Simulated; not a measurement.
# CdCu: a trial structure relaxed

The task: take a trial cell of CdCu to zero force and stress.

Computed with an electronic-structure code (DFT PBE, scalar-relativistic, plane waves, PAW, unless a step's input says otherwise).

## 1. Starting point

It takes space group F-43m (No. 216, cubic). The conventional cell has a = 5.340 Å, b = 5.340 Å, c = 5.340 Å, α = 90.00°, β = 90.00°, γ = 90.00°. Cd (site symmetry -43m) has 4 Cu at 2.31 Å as nearest neighbours. Cu (site symmetry -43m) has 4 Cd at 2.31 Å as nearest neighbours.

Structure file:

```cif
data_structure
_symmetry_space_group_name_H-M 'F-43m'
_symmetry_Int_Tables_number 216
_cell_length_a 5.3401
_cell_length_b 5.3401
_cell_length_c 5.3401
_cell_angle_alpha 90.000
_cell_angle_beta 90.000
_cell_angle_gamma 90.000
_cell_volume 152.28
loop_
_atom_site_label
_atom_site_type_symbol
_atom_site_symmetry_multiplicity
_atom_site_Wyckoff_symbol
_atom_site_fract_x
_atom_site_fract_y
_atom_site_fract_z
_atom_site_occupancy
Cd1 Cd 4 a 0.00000 0.00000 0.00000 1
Cu1 Cu 4 c 0.25000 0.25000 0.25000 1
```

A structure generator made this guess: species swapped into a database cell of CdS (F-43m, No. 216), with Cu on the S sites. Its size is a rough estimate.

## 2. A first look at the guess

File input.yaml:

```yaml
crystal:
  lattice:
    - [0.0, 2.67004519, 2.67004519]
    - [2.67004519, 0.0, 2.67004519]
    - [2.67004519, 2.67004519, 0.0]
  atoms:
    - { symbol: Cd, position: [0.0, 0.0, 0.0] }
    - { symbol: Cu, position: [0.75, 0.75, 0.75] }
basis:
  ecutwfc: 420
kpoints:
  mp_grid: { grid: [6, 6, 6] }
hamiltonian:
  xc: pbe
scf:
  occupations: { method: gaussian, width: 0.1 }
  lower_state_search: "off"
output:
  forces: true
  stress: true
  eigenvalues: true
```

Started as:

```sh
$ dft run input.yaml --threads 1 --pin off --max-ram 2048MiB --backend cpu --events-out ev --progress --plain --runs-dir out
```

What it wrote, shortened:

```text
Warning: RAYON_NUM_THREADS=1 ignored (pool sized by the plan → 1); use --threads N
[...]
Pseudopotentials: kind: paw
Pseudopotential: Cd, paw, valence charge 20, recommended cutoff 420 eV (normal), Cd.paw
Pseudopotential: Cu, paw, valence charge 19, recommended cutoff 420 eV (normal), Cu.paw
Functional definition: PBE
[...]
Crystal: 2 atoms, lattice volume = 38.070 Å³
Basis set: ecut = 420 eV, 725 PW (Γ), exchange–correlation on 54×54×54 points (8 copies of the dense FFT grid, shifted against one another)
Bands: 24, of which v1, the nominal top of the filled ones, is band 20 counted from 1 (19 counted from 0)
Symmetry: 24 space group operations
Space group: F-43m (ITA 216), of the structure as read, at distance tolerance 3.4e-5 Å
k-points: 16 of 216 (time reversal used)
[...]
SCF iter   1: F=—  HF=-14877.439450 eV  |F-HF|=—  |Δ(HF+E_count)|=         —  Δρ=1.98e-3  dr2=1.48e-3  ethr=1.77e-3  ⟨swp⟩=5.8  Hψ=1519  notcnv=0
[...]
SCF iter   6: F=-14877.439751 eV  HF=-14877.439751 eV  |F-HF|=2.17e-8  |Δ(HF+E_count)|=   4.48e-7  Δρ=1.60e-5  dr2=7.10e-8  ethr=2.56e-10  ⟨swp⟩=6.1  Hψ=1636  notcnv=0
[...]
SCF converged after 6 iterations
Free energy (F): -14877.439751 eV
[...]
E sigma→0 (E₀):  -14877.437288 eV
Entropy (-TS):   -0.004927 eV (-2.464 meV/atom)
Fermi energy:    12.871593 eV
[...]
--- Forces (eV/Å), atoms counted from 1 ---
  atom   1  Cd    -0.00000000     0.00000000    -0.00000000
  atom   2  Cu     0.00000000    -0.00000000     0.00000000
[...]
--- Stress (GPa, compression-positive) ---
       25.941000       0.000000       0.000000
        0.000000      25.941000      -0.000000
        0.000000      -0.000000      25.941000
  P = ⅓ Tr σ = 25.9410 GPa (259.410 kbar)
--- Band table (eV; the first three rows and the last of 16) ---
  k-point 0: bands = ["-99.9207", "-90.1359", "-57.3237", "-57.3237", "-57.3237", "-51.1929", "-51.1929", "-51.1929", "3.5823", "3.5823", "3.5823", "3.8310", "3.8310", "4.6819", "9.6224", "9.6224", "9.6224", "10.1364", "10.1364", "21.8702", "21.8702", "21.8702", "22.4996", "22.4996"]
[...]
```

Run time: 1.3 s. Hardware: 1 thread of Arm Neoverse V2, shared host; peak memory 0.29 GiB.

Read-out: pressure 25.9 GPa, largest force 0.00 eV/Å, gap on this mesh none (metal). A guess like this is first relaxed loosely on the coarse mesh.

## 3. Rough relaxation on the coarse mesh

input.yaml, as its differences from that of step 2:

```diff
@@ -21 +21,6 @@
   eigenvalues: true
+relax:
+  adjacent_minimum: "off"
+  f_tol: 0.04
+  max_steps: 70
+  cell: { stress_tol: 0.4 }
```

Started as:

```sh
$ dft run input.yaml --threads 1 --pin off --max-ram 2048MiB --backend cpu --events-out ev --progress --plain --runs-dir out
```

What it wrote:

```text
Warning: RAYON_NUM_THREADS=1 ignored (pool sized by the plan → 1); use --threads N
Engine: dft, aarch64-unknown-linux-gnu
[... 4 set-up lines as earlier in the session ...]
  parameter kappa = 0.804
  parameter beta = 0.06672455060314922
  exchange = pbe_x(kappa = kappa, mu = beta*pi^2/3)
  correlation = pbe_c(beta = beta)
Crystal: 2 atoms, lattice volume = 38.070 Å³
Basis set: ecut = 420 eV, 725 PW (Γ), exchange–correlation on 54×54×54 points (8 copies of the dense FFT grid, shifted against one another)
Bands: 24, of which v1, the nominal top of the filled ones, is band 20 counted from 1 (19 counted from 0)
[... 2 set-up lines as earlier in the session ...]
k-points: 16 of 216 (time reversal used)
Non-local potential: Cd, projectors of the file, l = 0: 3, l = 1: 2, l = 2: 2, l = 3: 1
Non-local potential: Cu, projectors of the file, l = 0: 3, l = 1: 2, l = 2: 3, l = 3: 1
PAW form: soft (Blöchl's): semilocal exchange-correlation on the pseudo side does not see the compensation charge
PAW one-centre angular grid: Cd, 590 points (default); XC on 64 Gauss nodes
PAW one-centre angular grid: Cu, 590 points (default); XC on 64 Gauss nodes
Initial density: superposition of atomic densities (neutral atoms: chi_scale 0, normalization atom), corrected by the library's trained network
Initial wavefunctions: pseudopotential atomic-orbital guess
Functional: x = pbe(κ = 0.804, μ = 0.2195149727645171), c = pbe(β = 0.06672455060314922)
SCF iter   1: F=—  HF=-14877.439450 eV  |F-HF|=—  |Δ(HF+E_count)|=         —  Δρ=1.98e-3  dr2=1.48e-3  ethr=1.77e-3  ⟨swp⟩=5.8  Hψ=1519  notcnv=0
preconditioner: auto → LDOS  [insulator: Δε(μ)=0.362 eV  Ē_g=11.887 eV  σ=0.100 eV  W_gap=0.81  n_scr=14 (ndim 8)  ℏωp=28.9 eV  f_vac=0.057  D(μ)=0.98/eV (n_scr^D=8)  ε∞_Penn≈6.9  β→1.0]
SCF iter   2: F=—  HF=-14877.440690 eV  |F-HF|=—  |Δ(HF+E_count)|=   1.24e-3  Δρ=4.21e-3  dr2=3.69e-3  ethr=3.78e-6  ⟨swp⟩=2.0  Hψ=824  notcnv=0
SCF iter   3: F=—  HF=-14877.439935 eV  |F-HF|=—  |Δ(HF+E_count)|=   7.55e-4  Δρ=1.77e-3  dr2=7.34e-4  ethr=3.78e-6  ⟨swp⟩=2.0  Hψ=688  notcnv=0  defer=1
SCF iter   4: F=—  HF=-14877.439769 eV  |F-HF|=—  |Δ(HF+E_count)|=   1.66e-4  Δρ=3.64e-4  dr2=4.13e-5  ethr=1.88e-6  ⟨swp⟩=2.0  Hψ=468  notcnv=0  defer=1
SCF iter   5: F=—  HF=-14877.439751 eV  |F-HF|=—  |Δ(HF+E_count)|=   1.76e-5  Δρ=4.15e-5  dr2=5.75e-7  ethr=1.06e-7  ⟨swp⟩=2.4  Hψ=636  notcnv=0  defer=1
SCF iter   6: F=-14877.439751 eV  HF=-14877.439751 eV  |F-HF|=2.17e-8  |Δ(HF+E_count)|=   4.48e-7  Δρ=1.60e-5  dr2=7.10e-8  ethr=2.56e-10  ⟨swp⟩=6.1  Hψ=1636  notcnv=0
SCF 1 converged in 6 iterations: F = -14877.439751 eV  dr2 = 7.10e-8
relax step   1: F+E_penalty+E_count = -14877.43975135 eV  Δ(F+E_penalty+E_count) = +0.000e0 eV  max|allowed force component| = 2.591e-16 eV/Å  Δτ_max = 0.0000 Å  P = +25.941 GPa  Ω = 38.070 Å³  (6 SCF iters, dr2 threshold 1.00e-7 eV, accepted)
Crystal: 2 atoms, lattice volume = 43.914 Å³
Basis set: ecut = 420 eV, 869 PW (Γ), exchange–correlation on 54×54×54 points (8 copies of the dense FFT grid, shifted against one another)
Initial density: handed on by an earlier stage of this run
Initial wavefunctions: those handed on with the density
iter 1 solved again at ethr=4.53e-4 eV; its pass at ethr=3.10e-3 eV (dr2=1.77e-1 eV) is discarded
SCF iter   1: F=—  HF=-14878.100263 eV  |F-HF|=—  |Δ(HF+E_count)|=         —  Δρ=2.26e-2  dr2=1.77e-1  ethr=4.53e-4  ⟨swp⟩=1.0  Hψ=2256  notcnv=0
preconditioner: auto → LDOS  [insulator: Δε(μ)=0.241 eV  Ē_g=11.195 eV  σ=0.100 eV  W_gap=0.78  n_scr=14 (ndim 8)  ℏωp=26.9 eV  f_vac=0.111  D(μ)=0.95/eV (n_scr^D=8)  ε∞_Penn≈6.8  β→1.0]
SCF iter   2: F=—  HF=-14878.243876 eV  |F-HF|=—  |Δ(HF+E_count)|=   1.44e-1  Δρ=6.16e-2  dr2=9.69e-1  ethr=4.53e-4  ⟨swp⟩=3.1  Hψ=882  notcnv=0  recentre
SCF iter   3: F=—  HF=-14878.068792 eV  |F-HF|=—  |Δ(HF+E_count)|=   1.75e-1  Δρ=8.35e-3  dr2=2.51e-2  ethr=4.53e-4  ⟨swp⟩=2.1  Hψ=888  notcnv=0  defer=8
SCF iter   4: F=—  HF=-14878.063879 eV  |F-HF|=—  |Δ(HF+E_count)|=   4.91e-3  Δρ=8.37e-4  dr2=3.26e-4  ethr=6.43e-5  ⟨swp⟩=1.9  Hψ=468  notcnv=0  defer=8
SCF iter   5: F=—  HF=-14878.064080 eV  |F-HF|=—  |Δ(HF+E_count)|=   2.01e-4  Δρ=8.91e-4  dr2=1.76e-4  ethr=8.35e-7  ⟨swp⟩=2.0  Hψ=560  notcnv=0  defer=8
SCF iter   6: F=—  HF=-14878.064083 eV  |F-HF|=—  |Δ(HF+E_count)|=   2.93e-6  Δρ=1.22e-4  dr2=5.13e-6  ethr=4.51e-7  ⟨swp⟩=2.1  Hψ=536  notcnv=0  defer=8
SCF iter   7: F=-14878.064083 eV  HF=-14878.064083 eV  |F-HF|=6.23e-8  |Δ(HF+E_count)|=   4.78e-7  Δρ=2.13e-5  dr2=1.31e-7  ethr=5.13e-10  ⟨swp⟩=5.9  Hψ=1748  notcnv=0
SCF 2 converged in 7 iterations: F = -14878.064083 eV  dr2 = 1.31e-7
relax step   2: F+E_penalty+E_count = -14878.06408262 eV  Δ(F+E_penalty+E_count) = -6.243e-1 eV  max|allowed force component| = 2.359e-16 eV/Å  Δτ_max = 0.0000 Å  P = +10.262 GPa  Ω = 43.914 Å³  energy of the carried Pulay correction = -2.698e-3 eV  (7 SCF iters, dr2 threshold 2.00e-7 eV, accepted)
Crystal: 2 atoms, lattice volume = 48.801 Å³
Basis set: ecut = 420 eV, 941 PW (Γ), exchange–correlation on 54×54×54 points (8 copies of the dense FFT grid, shifted against one another)
iter 1 solved again at ethr=2.90e-4 eV; its pass at ethr=3.10e-3 eV (dr2=1.13e-1 eV) is discarded
SCF iter   1: F=—  HF=-14878.278196 eV  |F-HF|=—  |Δ(HF+E_count)|=         —  Δρ=1.72e-2  dr2=1.13e-1  ethr=2.90e-4  ⟨swp⟩=1.0  Hψ=2235  notcnv=0
preconditioner: auto → LDOS  [insulator: Δε(μ)=0.137 eV  Ē_g=10.584 eV  σ=0.100 eV  W_gap=0.63  n_scr=14 (ndim 8)  ℏωp=25.5 eV  f_vac=0.160  D(μ)=1.56/eV (n_scr^D=14)  ε∞_Penn≈6.8  β→1.0]
SCF iter   2: F=—  HF=-14878.328425 eV  |F-HF|=—  |Δ(HF+E_count)|=   5.02e-2  Δρ=3.72e-2  dr2=3.74e-1  ethr=2.90e-4  ⟨swp⟩=2.8  Hψ=801  notcnv=0  recentre
SCF iter   3: F=—  HF=-14878.260109 eV  |F-HF|=—  |Δ(HF+E_count)|=   6.83e-2  Δρ=7.45e-3  dr2=2.16e-2  ethr=2.90e-4  ⟨swp⟩=2.0  Hψ=888  notcnv=0  defer=8
SCF iter   4: F=—  HF=-14878.256061 eV  |F-HF|=—  |Δ(HF+E_count)|=   4.05e-3  Δρ=8.66e-4  dr2=6.06e-4  ethr=5.55e-5  ⟨swp⟩=2.0  Hψ=451  notcnv=0  defer=8
SCF iter   5: F=—  HF=-14878.256141 eV  |F-HF|=—  |Δ(HF+E_count)|=   7.97e-5  Δρ=5.10e-4  dr2=9.01e-5  ethr=1.55e-6  ⟨swp⟩=2.1  Hψ=519  notcnv=0  defer=8
SCF iter   6: F=—  HF=-14878.256120 eV  |F-HF|=—  |Δ(HF+E_count)|=   2.08e-5  Δρ=5.75e-5  dr2=1.56e-6  ethr=2.31e-7  ⟨swp⟩=2.5  Hψ=663  notcnv=0  defer=8
SCF iter   7: F=-14878.256122 eV  HF=-14878.256122 eV  |F-HF|=7.74e-8  |Δ(HF+E_count)|=   1.29e-6  Δρ=1.82e-5  dr2=1.16e-7  ethr=5.13e-10  ⟨swp⟩=8.1  Hψ=1838  notcnv=0
SCF 3 converged in 7 iterations: F = -14878.256122 eV  dr2 = 1.16e-7
relax step   3: F+E_penalty+E_count = -14878.25612167 eV  Δ(F+E_penalty+E_count) = -1.920e-1 eV  max|allowed force component| = 7.633e-17 eV/Å  Δτ_max = 0.0000 Å  P = +2.998 GPa  Ω = 48.801 Å³  energy of the carried Pulay correction = -4.678e-3 eV  (7 SCF iters, dr2 threshold 2.00e-7 eV, accepted)
[... 12 lines left out ...]
relax step   4: F+E_penalty+E_count = -14878.27938486 eV  Δ(F+E_penalty+E_count) = -2.326e-2 eV  max|allowed force component| = 5.551e-17 eV/Å  Δτ_max = 0.0000 Å  P = +0.349 GPa  Ω = 51.148 Å³  energy of the carried Pulay correction = -5.553e-3 eV  (7 SCF iters, dr2 threshold 2.00e-7 eV, accepted)
[... 14 lines left out ...]
relax step   5: F+E_penalty+E_count = -14878.30164398 eV  Δ(F+E_penalty+E_count) = -2.226e-2 eV  max|allowed force component| = 6.939e-17 eV/Å  Δτ_max = 0.0000 Å  P = +1.420 GPa  Ω = 51.148 Å³  stress off target by 1.42e0 GPa  SCF on the basis re-selected at this cell (its energy is not comparable with the rows above)  (9 SCF iters)
[... 11 lines left out ...]
relax step   6: F+E_penalty+E_count = -14878.30914294 eV  Δ(F+E_penalty+E_count) = -7.499e-3 eV  max|allowed force component| = 5.089e-17 eV/Å  Δτ_max = 0.0000 Å  P = +0.460 GPa  Ω = 52.533 Å³  energy of the carried Pulay correction = -5.108e-4 eV  (6 SCF iters, dr2 threshold 2.00e-7 eV, accepted)
[... 11 lines left out ...]
relax step   7: F+E_penalty+E_count = -14878.30992625 eV  Δ(F+E_penalty+E_count) = -7.833e-4 eV  max|allowed force component| = 1.110e-16 eV/Å  Δτ_max = 0.0000 Å  P = +0.039 GPa  Ω = 53.223 Å³  energy of the carried Pulay correction = -7.886e-4 eV  (6 SCF iters, dr2 threshold 2.00e-7 eV, accepted)
iter 1 solved again at ethr=7.45e-8 eV; its pass at ethr=3.10e-3 eV (dr2=2.90e-5 eV) is discarded
SCF iter   1: F=—  HF=-14878.307240 eV  |F-HF|=—  |Δ(HF+E_count)|=         —  Δρ=5.17e-4  dr2=5.61e-6  ethr=7.45e-8  ⟨swp⟩=3.0  Hψ=2566  notcnv=0
preconditioner: auto → LDOS  [metal: Δε(μ)=0.061 eV  Ē_g=10.024 eV  σ=0.100 eV  W_gap=0.32  n_scr=14 (ndim 8)  ℏωp=24.4 eV  f_vac=0.196  D(μ)=2.21/eV (n_scr^D=14)  β→1.0]
SCF iter   2: F=—  HF=-14878.310572 eV  |F-HF|=—  |Δ(HF+E_count)|=   3.33e-3  Δρ=2.59e-5  dr2=4.03e-7  ethr=1.44e-8  ⟨swp⟩=2.0  Hψ=562  notcnv=0
SCF iter   3: F=—  HF=-14878.310563 eV  |F-HF|=—  |Δ(HF+E_count)|=   9.36e-6  Δρ=2.88e-5  dr2=3.70e-7  ethr=1.03e-9  ⟨swp⟩=2.4  Hψ=655  notcnv=0
SCF iter   4: F=—  HF=-14878.310563 eV  |F-HF|=—  |Δ(HF+E_count)|=   1.88e-7  Δρ=2.50e-5  dr2=1.96e-7  ethr=9.49e-10  ⟨swp⟩=2.0  Hψ=660  notcnv=0
SCF iter   5: F=—  HF=-14878.310563 eV  |F-HF|=—  |Δ(HF+E_count)|=   1.94e-7  Δρ=1.14e-5  dr2=3.96e-8  ethr=5.02e-10  ⟨swp⟩=2.1  Hψ=492  notcnv=0
SCF iter   6: F=—  HF=-14878.310563 eV  |F-HF|=—  |Δ(HF+E_count)|=   1.18e-7  Δρ=3.86e-6  dr2=5.08e-9  ethr=1.01e-10  ⟨swp⟩=2.0  Hψ=550  notcnv=0
SCF iter   7: F=-14878.310563 eV  HF=-14878.310563 eV  |F-HF|=3.73e-10  |Δ(HF+E_count)|=   2.69e-9  Δρ=9.62e-7  dr2=3.75e-10  ethr=3.28e-12  ⟨swp⟩=4.0  Hψ=1229  notcnv=0
SCF 8 converged in 7 iterations: F = -14878.310563 eV  dr2 = 3.75e-10
relax step   8: F+E_penalty+E_count = -14878.31056290 eV  Δ(F+E_penalty+E_count) = -6.366e-4 eV  max|allowed force component| = 7.864e-17 eV/Å  Δτ_max = 0.0000 Å  P = +0.013 GPa  Ω = 53.223 Å³  stress off target by 1.27e-2 GPa  SCF on the basis re-selected at this cell (its energy is not comparable with the rows above)  (7 SCF iters)
basis re-selected at this cell: Δ(F+E_penalty+E_count) = -6.366e-4 eV, ΔP = -0.026 GPa vs the last step (what re-selecting the basis moved, of the pressure what is left beyond the Pulay correction that the steps carried, after the strain that the cell walked since its last selection, with what the two solves' SCF thresholds leave and, on support functions, any second-order correction that the steps lacked; it is no measure of the basis error at this ecutwfc). This SCF's stress stands 1.27e-2 GPa from its target on what of the cell is left free (relax.cell.stress_tol is 4.00e-1 GPa) and its largest allowed force component is 7.86e-17 eV/Å (relax.f_tol is 4.00e-2 eV/Å): within both
SCF converged after 7 iterations
Free energy (F): -14878.310563 eV
Harris-Foulkes:  -14878.310563 eV  (|F-HF|=3.73e-10)
Internal energy: -14878.299560 eV  (E = F + TS)
E sigma→0 (E₀):  -14878.305061 eV
Entropy (-TS):   -0.011003 eV (-5.502 meV/atom)
Fermi energy:    7.716855 eV
--- Per-component energies (eV) ---
  E_band       = -1033.633991
  E_kinetic    = 804.620090
  E_local      = -9377.703848  (includes V_loc(G=0)·N_el)
  E_nonlocal   = 428.335223
  E_hartree    = 4223.635909
  E_xc         = -263.860723
  E_vxc        = -333.796179  (∫ρ·V_xc dr)
  E_paw        = -5751.381597  (= ΣΔE_a)
  E_vpaw       = -1002.359859  (= ΣTr[D̂ρ^β])
  E_aug_tail   = 0.000310  (compensation charges beyond the density's cutoff)
  E_ewald      = -4941.944924
  E_smearing   = -0.011003  (= −TS)
  E_closure    = 0.000000  (closes the sum)
  Σ components = -14878.310563   (vs F -14878.310563, Δ=0.00e0)
--- Forces (eV/Å), atoms counted from 1 ---
  atom   1  Cd    -0.00000000     0.00000000    -0.00000000
  atom   2  Cu     0.00000000    -0.00000000     0.00000000
  max |Σ_I F_I| component: 3.70e-17 eV/Å
--- Stress (GPa, compression-positive) ---
        0.012738       0.000000       0.000000
       -0.000000       0.012738      -0.000000
        0.000000      -0.000000       0.012738
  P = ⅓ Tr σ = 0.0127 GPa (0.127 kbar)
--- Band table (eV; the first three rows and the last of 16) ---
  k-point 0: bands = ["-104.1345", "-94.5503", "-61.5297", "-61.5297", "-61.5297", "-55.6003", "-55.6003", "-55.6003", "-0.5677", "-0.5677", "-0.5677", "-0.4228", "-0.4228", "1.5922", "5.5043", "5.5043", "5.5043", "5.7854", "5.7854", "14.7425", "14.7425", "14.7425", "15.7758", "15.7758"]
  k-point 1: bands = ["-104.1345", "-94.5503", "-61.5298", "-61.5298", "-61.5297", "-55.6004", "-55.6003", "-55.6003", "-0.5791", "-0.5546", "-0.5546", "-0.4186", "-0.4186", "1.9504", "5.4737", "5.5277", "5.5277", "5.7783", "5.7783", "11.5606", "13.7963", "13.7963", "15.5793", "16.7538"]
  k-point 2: bands = ["-104.1345", "-94.5503", "-61.5298", "-61.5298", "-61.5298", "-55.6006", "-55.6003", "-55.6003", "-0.6076", "-0.5368", "-0.5368", "-0.4012", "-0.4012", "2.9602", "5.4649", "5.5611", "5.5611", "5.7790", "5.7790", "8.3161", "12.9235", "12.9235", "15.3133", "16.7338"]
  k-point 15: bands = ["-104.1345", "-94.5503", "-61.5299", "-61.5298", "-61.5297", "-55.6008", "-55.6004", "-55.6004", "-0.6360", "-0.5083", "-0.4863", "-0.4416", "-0.3581", "4.6751", "5.3377", "5.6566", "5.7340", "5.8195", "6.7508", "6.8870", "9.1886", "9.1990", "15.5053", "15.6195"]
--- Relaxed structure (6 steps of the walk, 6 accepted, 2 SCFs on fresh bases) ---
  F+E_penalty+E_count = -14878.31056290 eV   max|allowed force component| = 7.864e-17 eV/Å   (the final SCF, on the basis selected at the relaxed cell)
  cell:  # Å, volume = 53.2234 Å³
    - [-1.8945242691383167e-33, 2.9855496012055243, 2.9855496012055243]
    - [2.985549601205524, -5.507623772705406e-33, 2.9855496012055243]
    - [2.985549601205524, 2.9855496012055243, 2.6449725257871038e-33]
  atoms:
    - { symbol: Cd, position: [6.076659958309456e-34, -1.4732378378059061e-33, -3.886432597756495e-34] }
    - { symbol: Cu, position: [0.7500000000000003, 0.7500000000000001, 0.7500000000000002] }
```

It took 14 s on 1 thread of Arm Neoverse V2, shared host; peak memory 0.33 GiB.

The steps of the relaxation:

| step | energy from step 1 (eV/cell) | largest force component (eV/Å) | pressure (GPa) | volume (Å³) |
| --- | --- | --- | --- | --- |
| 1 | 0.0000 | 0.0000 | 25.94 | 38.07 |
| 2 | -0.6243 | 0.0000 | 10.26 | 43.91 |
| 3 | -0.8164 | 0.0000 | 3.00 | 48.80 |
| 4 | -0.8396 | 0.0000 | 0.35 | 51.15 |
| 5 | -0.8619 | 0.0000 | 1.42 | 51.15 |
| 6 | -0.8694 | 0.0000 | 0.46 | 52.53 |
| 7 | -0.8702 | 0.0000 | 0.04 | 53.22 |
| 8 | -0.8708 | 0.0000 | 0.01 | 53.22 |

Step 1 is the start. Steps 5, 8 each repeat the geometry before them on a plane-wave basis chosen anew, so the energy can jump there without any move.

Lengths and angles in the start's conventional setting:

|  | before | after | change |
| --- | --- | --- | --- |
| a (Å) | 5.340 | 5.971 | +11.8 % |
| b (Å) | 5.340 | 5.971 | +11.8 % |
| c (Å) | 5.340 | 5.971 | +11.8 % |
| volume (Å³/atom) | 19.04 | 26.61 | +39.8 % |
| shortest distance (Å) | 2.312 | 2.586 | +11.8 % |
| space group (0.01 Å) | F-43m | F-43m | same |

The run keeps the 24 symmetry operations of the start, so it could not have lowered the symmetry.

[end of part 1 of 2]
